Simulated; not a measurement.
# CuMo: from a guess to a relaxed structure, part 2 of 2

Aim: relax a trial structure of CuMo and see where it ends.

DFT PBE, scalar-relativistic, plane waves, PAW. Earlier steps stand in the parts before.

## 4. Spin check on a coarse mesh

Contents of input.yaml:

```yaml
crystal:
  lattice:
    - [0.0, 2.7085704014, 2.7085704014]
    - [2.7085704014, 0.0, 2.7085704014]
    - [2.7085704014, 2.7085704014, 0.0]
  atoms:
    - { symbol: Cu, position: [0.5, 0.5, 0.5] }
    - { symbol: Mo, position: [0.75, 0.75, 0.75], spin: 1.0 }
basis:
  ecutwfc: 420
kpoints:
  mp_grid: { grid: [6, 6, 6] }
hamiltonian:
  xc: pbe
scf:
  occupations: { method: gaussian, width: 0.1 }
  lower_state_search: "off"
output:
  forces: true
  stress: true
  eigenvalues: true
  populations: true
magnetization:
  spin_polarized: true
```

Started as:

```console
$ dft run input.yaml --threads 1 --pin off --max-ram 2560MiB --backend cpu --events-out ev --progress --plain --runs-dir out
```

What it wrote, shortened:

```text
[...]
SCF converged after 17 iterations
Magnetization: 0.0000 μB (16.5000 up, 16.5000 down)
Absolute magnetization: 0.0000 μB (∫|ρ↑−ρ↓|, with the PAW one-centre terms)
Spin contamination: 0.0000 ħ² per cell (⟨S²⟩ above its minimum at these occupations)
Per-site moments (μB) at R_I (Å): [(-4.2673019802094515e-7, 0.9675974449147933), (6.727889648633413e-6, 0.9675974449147933)]
Free energy (F): -11577.232126 eV
[...]
E sigma→0 (E₀):  -11577.227157 eV
Entropy (-TS):   -0.009939 eV (-4.970 meV/atom)
Fermi energy:    11.936852 eV
[...]
--- Forces (eV/Å), atoms counted from 1 ---
  atom   1  Cu     0.00000000    -0.00000000     0.00000000
  atom   2  Mo    -0.00000000     0.00000000    -0.00000000
[...]
--- Stress (GPa, compression-positive) ---
        0.008995       0.000000      -0.000000
        0.000000       0.008995       0.000000
       -0.000000       0.000000       0.008995
  P = ⅓ Tr σ = 0.0090 GPa (0.090 kbar)
--- Band table (eV; the first three rows and the last of 32) ---
  k-point 0 ↑: bands = ["-102.0137", "-59.3539", "-59.3539", "-59.3539", "-49.0643", "-23.1377", "-23.1377", "-23.1377", "5.7173", "7.5905", "7.5905", "7.7568", "7.7568", "7.7568", "10.8731", "10.8731", "10.8731", "12.8091", "12.8091", "21.8010", "23.2006"]
[...]
--- Löwdin populations: 2 sites ---
  site symbol       q [e]    m [muB]
     0     Cu     18.4945    -0.0000
     1     Mo     14.2870     0.0000
  spilling = 0.006619 (of n_electrons = 33.000000)
```

It took 4.9 s on 1 thread of Arm Neoverse V2, shared host; peak memory 0.3 GiB.

Site by site:

```
atom  Löwdin electrons
 Cu1             18.49
 Mo2             14.29
```

The Löwdin counts miss 0.22 of the 33 electrons, which the atomic orbitals do not span, so they are no charges.

The same cell is solved with trial moments on Mo. The largest site moment that stays is 0.00 μB and the cell's total 0.00 μB. The workflow keeps spin only above 0.25 μB on a site, so the next run goes without spin.

## 5. Full relaxation

The end of the coarse run is made exact in the group found at a tolerance of 0.06 Å and reduced to its primitive cell.

Contents of input.yaml:

```yaml
crystal:
  lattice:
    - [0.0, 2.7085704014, 2.7085704014]
    - [2.7085704014, 0.0, 2.7085704014]
    - [2.7085704014, 2.7085704014, 0.0]
  atoms:
    - { symbol: Cu, position: [0.5, 0.5, 0.5] }
    - { symbol: Mo, position: [0.75, 0.75, 0.75] }
basis:
  ecutwfc: 420
kpoints:
  mp_grid: { grid: [18, 18, 18] }
hamiltonian:
  xc: pbe
scf:
  occupations: { method: gaussian, width: 0.1 }
output:
  forces: true
  stress: true
  eigenvalues: true
  write_density: true
  write_potential: true
  elf: true
  volumetric_format: npy
relax:
  adjacent_minimum: "off"
  f_tol: 0.01
  max_steps: 80
  cell: { stress_tol: 0.05 }
```

Started as:

```console
$ dft run input.yaml --threads 1 --pin off --max-ram 2560MiB --backend cpu --events-out ev --progress --plain --runs-dir out
```

What it wrote, shortened:

```text
Warning: RAYON_NUM_THREADS=1 ignored (pool sized by the plan → 1); use --threads N
[...]
[... 4 set-up lines as earlier in the session ...]
[...]
Crystal: 2 atoms, lattice volume = 39.742 Å³
Basis set: ecut = 420 eV, 749 PW (Γ), exchange–correlation on 54×54×54 points (8 copies of the dense FFT grid, shifted against one another)
Bands: 21, of which v1, the nominal top of the filled ones, is band 17 counted from 1 (16 counted from 0)
[... 1 set-up line as earlier in the session ...]
Space group: F-43m (ITA 216), of the structure as read, at distance tolerance 3.4e-5 Å
k-points: 195 of 5832 (time reversal used)
[...]
Entropy (-TS):   -0.009650 eV (-4.825 meV/atom)
Fermi energy:    11.832061 eV
[...]
--- Forces (eV/Å), atoms counted from 1 ---
  atom   1  Cu     0.00000000     0.00000000     0.00000000
  atom   2  Mo    -0.00000000     0.00000000    -0.00000000
[...]
--- Stress (GPa, compression-positive) ---
        0.014003       0.000000      -0.000000
       -0.000000       0.014003       0.000000
       -0.000000       0.000000       0.014003
  P = ⅓ Tr σ = 0.0140 GPa (0.140 kbar)
--- Band table (eV; the first three rows and the last of 195) ---
[... band rows left out ...]
[...]
--- Relaxed structure (1 steps of the walk, 1 accepted, 1 SCFs on fresh bases) ---
  F+E_penalty+E_count = -11577.24481045 eV   max|allowed force component| = 9.714e-17 eV/Å   (the final SCF, on the basis selected at the relaxed cell)
  cell:  # Å, volume = 39.7421 Å³
    - [0.0, 2.7085704014, 2.7085704014]
    - [2.7085704014, 0.0, 2.7085704014]
    - [2.7085704014, 2.7085704014, 0.0]
  atoms:
    - { symbol: Cu, position: [0.49999999999999994, 0.49999999999999994, 0.49999999999999994] }
    - { symbol: Mo, position: [0.75, 0.75, 0.75] }
```

It took 30 s on 1 thread of Arm Neoverse V2, shared host; peak memory 0.46 GiB.

Step by step:

```
step  E - E(step 1) (eV/cell)  largest force component (eV/Å)  pressure (GPa)  volume (Å³)
   1                   0.0000                          0.0000            0.01        39.74
   2                   0.0000                          0.0000            0.01        39.74
```

Step 1 is the start. Step 2 repeats the geometry before it on a plane-wave basis chosen anew for that cell, so its energy need not be comparable with the rows above.

Lengths and angles in the start's conventional setting:

|  | before | after | change |
| --- | --- | --- | --- |
| a (Å) | 5.417 | 5.417 | 0.0 % |
| b (Å) | 5.417 | 5.417 | 0.0 % |
| c (Å) | 5.417 | 5.417 | 0.0 % |
| volume (Å³/atom) | 19.87 | 19.87 | 0.0 % |
| shortest distance (Å) | 2.346 | 2.346 | 0.0 % |
| space group (0.01 Å) | F-43m | F-43m | same |

Forces and stress were held to the start's 24 operations: a distortion of lower symmetry was not tested.

The maps below are laid out on this run's own conventional cell (a, b, c = 5.417, 5.417, 5.417 Å).

Density in a lattice plane of the grid's cell (edges 5.42 and 5.42 Å, at 0.000 of the third edge), which holds Cu.

Values in e/Å³, 12 rows by 12 columns:
```
 0.06  0.07  0.10  0.18  0.45  3.60 13.44  3.61  0.45  0.18  0.10  0.07
 0.09  0.10  0.12  0.17  0.26  0.45  0.72  0.45  0.26  0.17  0.12  0.10
 0.18  0.18  0.17  0.16  0.17  0.18  0.18  0.18  0.17  0.17  0.17  0.18
 0.72  0.45  0.26  0.17  0.12  0.10  0.09  0.10  0.12  0.17  0.26  0.45
13.44  3.60  0.45  0.18  0.10  0.07  0.06  0.07  0.10  0.18  0.45  3.61
69.62 13.44  0.72  0.18  0.09  0.06  0.05  0.06  0.09  0.18  0.72 13.44
13.44  3.61  0.45  0.18  0.10  0.07  0.06  0.07  0.10  0.18  0.45  3.60
 0.72  0.45  0.26  0.17  0.12  0.10  0.09  0.10  0.12  0.17  0.26  0.45
 0.18  0.18  0.17  0.17  0.17  0.18  0.18  0.18  0.17  0.16  0.17  0.18
 0.09  0.10  0.12  0.17  0.26  0.45  0.72  0.45  0.26  0.17  0.12  0.10
 0.06  0.07  0.10  0.18  0.45  3.61 13.44  3.60  0.45  0.18  0.10  0.07
 0.05  0.06  0.09  0.18  0.72 13.44 69.62 13.44  0.72  0.18  0.09  0.06
```
Columns run along the first of these edges and rows up along the second, over one cell in 12 and 12 even steps from the bottom left corner. Atoms in the plane (fractional): Cu at (0.00, 0.50), Cu at (0.50, 0.00).

ELF in the same plane.

Ten even steps from '0' (0.13) to '9' (0.93):
```
000012321125752112321000
000001221111211112210000
110000122110001122100001
221000012221112221000012
332100000123332100000123
112221000012221000012221
001122100001110000122110
211112210000000001221111
752112321000000012321125
983101331000000013310138
752112321000000012321125
211112210000000001221111
001122100001110000122110
112221000012221000012221
332100000123332100000123
221000012221112221000012
110000122110001122100001
000001221111211112210000
000012321125752112321000
000013310138983101331000
```
Columns run along the first of these edges and rows up along the second, over one cell in 24 and 20 even steps from the bottom left corner. Atoms in the plane (fractional): Cu at (0.00, 0.50), Cu at (0.50, 0.00).

Both are smooth fields of the valence electrons: close to the nuclei they are not physical.

## 6. Summary of results

The summary covers parts 1 to 2. Changes of volume or cell count from the first structure of part 1.

| quantity | value |
| --- | --- |
| symmetry at the end (tolerance 0.05 Å) | space group F-43m (No. 216) |
| conventional cell | a = 5.417 Å, b = 5.417 Å, c = 5.417 Å, α = 90.00°, β = 90.00°, γ = 90.00° |
| volume | 19.87 Å³/atom |
| energy over the elements | +1.98 eV/atom |
| gap on the mesh | none (metal) |

**Reading.** The space group F-43m (No. 216) is kept, and the volume per atom grows by 11.4 % from the first guess. With a positive formation energy it can't be a ground state. No finished test with a distortion of lower symmetry is shown, so the end may be a saddle point. Other magnetic orders were not searched.
